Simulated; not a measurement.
**C2H4AlN: geometry optimisation**

Aim: relax C2H4AlN at this level.

The runs use an electronic-structure code; RKS wB97M-V/def2-SVP.

**1. Starting geometry**

SMILES `[CH]1=N[CH2][AlH]1`, 8 atoms, charge 0, spin multiplicity 1.

Atoms are counted from 1 here; the program's logs count them from 0.

Bond lengths: C1–N2 1.297 Å, C1–Al4 1.982 Å, C1–H5 1.109 Å, N2–C3 1.488 Å, C3–Al4 2.004 Å, C3–H6 1.112 Å, C3–H7 1.112 Å, Al4–H8 1.619 Å. Angles: N2–C1–Al4 92.2°, N2–C1–H5 118.7°, Al4–C1–H5 149.1°, C1–N2–C3 111.4°, N2–C3–Al4 85.9°, N2–C3–H6 110.2°, N2–C3–H7 110.3°, Al4–C3–H6 121.0°, Al4–C3–H7 121.2°, H6–C3–H7 105.9°, C1–Al4–C3 70.6°, C1–Al4–H8 143.9°, C3–Al4–H8 145.5°.

Coordinates:

```
atom    x (Å)    y (Å)    z (Å)
  C1  -1.1176   0.5684  -0.5154
  N2  -0.0702   1.1936  -0.0758
  C3   0.9588   0.2423   0.4248
 Al4  -0.3278  -1.2015  -0.1017
  H5  -1.9611   1.1627  -0.9227
  H6   1.1836   0.4464   1.4940
  H7   1.9164   0.3865  -0.1210
  H8  -0.5822  -2.7984  -0.1822
```

**2. Relaxation**

input.yaml reads:

```yaml
crystal:
  periodic: [false, false, false]
  atoms:
    - { symbol: C, position_ang: [-1.11762, 0.568411, -0.515355] }
    - { symbol: "N", position_ang: [-0.070162, 1.193631, -0.07584] }
    - { symbol: C, position_ang: [0.958836, 0.242252, 0.424798] }
    - { symbol: Al, position_ang: [-0.327801, -1.20153, -0.10171] }
    - { symbol: H, position_ang: [-1.961141, 1.162672, -0.922731] }
    - { symbol: H, position_ang: [1.183643, 0.446415, 1.494044] }
    - { symbol: H, position_ang: [1.916447, 0.386543, -0.121007] }
    - { symbol: H, position_ang: [-0.582203, -2.798393, -0.182188] }
basis:
  gaussian: { orbitals: def2-SVP }
hamiltonian:
  xc: { name: wB97M-V }
output:
  forces: true
relax:
  f_tol: 0.003
  max_steps: 120
```

On the command line:

```console
> dft run input.yaml --threads 1 --pin off --max-ram 2560MiB --backend cpu --events-out ev --progress --plain --runs-dir out
```

Output, cut to the lines that bear on the results:

```text
Warning: RAYON_NUM_THREADS=1 ignored (pool sized by the plan → 1); use --threads N
[...]
Functional definition: wB97M-V
[...]
  gx(w, u) = 1 - cx + cx01*u + cx10*w
  gss(w, u) = css00 + css04*u^4 + css10*w + css20*w^2 + css43*w^4*u^3
  gos(w, u) = cos00 + cos10*w + (cos20 + cos21*u)*w^2 + (cos60 + cos61*u)*w^6
[...]
      + integral(e_c_pw_mod_opposite_spin*gos(b97_w_opposite, b97_u_opposite)) + vv10(b, c)
881 factors; integrals over basis functions are off by at most 5.1e-4 eV
272 factors; integrals over basis functions are off by at most 1.1e-6 eV
[...]
mean field -10217.18992473 eV, -375.4748042738 hartree, gradient 4.3e-5 eV, S^2 0.000000; 0 other end points of the search recorded, 0 dependent functions left out
[...]
reference -10217.18996925 eV, -375.4748059098 hartree; 18, 18 occupied and 62, 62 virtual orbitals, 881 factors
relax step   1: F+E_penalty+E_count = -10217.18992473 eV  Δ(F+E_penalty+E_count) = +0.000e0 eV  max|allowed force component| = 6.033e-1 eV/Å  Δτ_max = 0.0000 Å  (29 SCF iters, accepted)
[...]
relax step   6: F+E_penalty+E_count = -10217.21662210 eV  Δ(F+E_penalty+E_count) = -2.269e-5 eV  max|allowed force component| = 5.949e-3 eV/Å  Δτ_max = 0.0008 Å  (25 SCF iters, accepted)
[...]
relax step   7: F+E_penalty+E_count = -10217.21662423 eV  Δ(F+E_penalty+E_count) = -2.127e-6 eV  max|allowed force component| = 2.135e-3 eV/Å  Δτ_max = 0.0003 Å  (22 SCF iters, accepted)
881 factors; integrals over basis functions are off by at most 4.5e-4 eV
272 factors; integrals over basis functions are off by at most 1.0e-6 eV
mean field -10217.21662423 eV, -375.4757854623 hartree, gradient 2.7e-5 eV, S^2 0.000000; 1 other end points of the search recorded, 0 dependent functions left out
[...]
reference -10217.21666868 eV, -375.4757870959 hartree; 18, 18 occupied and 62, 62 virtual orbitals, 881 factors
Total energy: -10217.21666868 eV, -375.4757870959 hartree
Atom 0 at    -1.111490     0.557515    -0.515848 Å, force     0.002135    -0.001984     0.000699 eV/Å
Atom 1 at    -0.076287     1.182174    -0.078242 Å, force    -0.001675     0.001800    -0.000101 eV/Å
Atom 2 at     0.954426     0.229272     0.422821 Å, force     0.000094    -0.000049     0.000931 eV/Å
Atom 3 at    -0.320373    -1.183746    -0.103061 Å, force     0.000169    -0.001436    -0.001490 eV/Å
Atom 4 at    -1.948642     1.148545    -0.913337 Å, force    -0.000235     0.001272    -0.000213 eV/Å
Atom 5 at     1.173496     0.435282     1.482361 Å, force     0.000080    -0.000126    -0.000144 eV/Å
Atom 6 at     1.901793     0.378633    -0.118666 Å, force    -0.000419    -0.000206    -0.000484 eV/Å
Atom 7 at    -0.572923    -2.747675    -0.176017 Å, force    -0.000148     0.000728     0.000801 eV/Å
Dipole moment:    -0.021077    -0.397351     0.007502 e Å
```

Run time: 62 s. Hardware: 1 thread of Arm Neoverse V2, shared host; peak memory 0.23 GiB.

Relaxation path:

```
step  energy from step 1 (eV)  largest force component (eV/Å)
   1                   0.0000                          0.6033
   2                  -0.0237                          0.2254
   3                  -0.0249                          0.1237
   4                  -0.0266                          0.0586
   5                  -0.0267                          0.0213
   6                  -0.0267                          0.0059
   7                  -0.0267                          0.0021
```

Close pairs (by a distance rule), those that changed most:

```
  bond  before (Å)  after (Å)  change (Å)
Al4–H8       1.619      1.586      -0.033
C3–Al4       2.004      1.974      -0.030
C1–Al4       1.982      1.957      -0.025
 C1–N2       1.297      1.286      -0.011
 C3–H7       1.112      1.101      -0.010
 C1–H5       1.109      1.099      -0.010
 C3–H6       1.112      1.101      -0.010
 N2–C3       1.488      1.490      +0.002
```

**3. Outcome**

| quantity | value |
| --- | --- |
| energy gained | 0.0267 eV |
| root mean square move | 0.024 Å |
| dipole moment | 1.91 D |

What this shows: Bond lengths: C1–N2 1.286 Å, C1–Al4 1.957 Å, C1–H5 1.099 Å, N2–C3 1.490 Å, C3–Al4 1.974 Å, C3–H6 1.101 Å, C3–H7 1.101 Å, Al4–H8 1.586 Å. Angles: N2–C1–Al4 92.0°, N2–C1–H5 118.4°, Al4–C1–H5 149.6°, C1–N2–C3 111.1°, N2–C3–Al4 85.5°, N2–C3–H6 110.0°, N2–C3–H7 110.1°, Al4–C3–H6 121.2°, Al4–C3–H7 121.4°, H6–C3–H7 106.1°, C1–Al4–C3 71.4°, C1–Al4–H8 143.5°, C3–Al4–H8 145.2°. No frequencies were computed here.
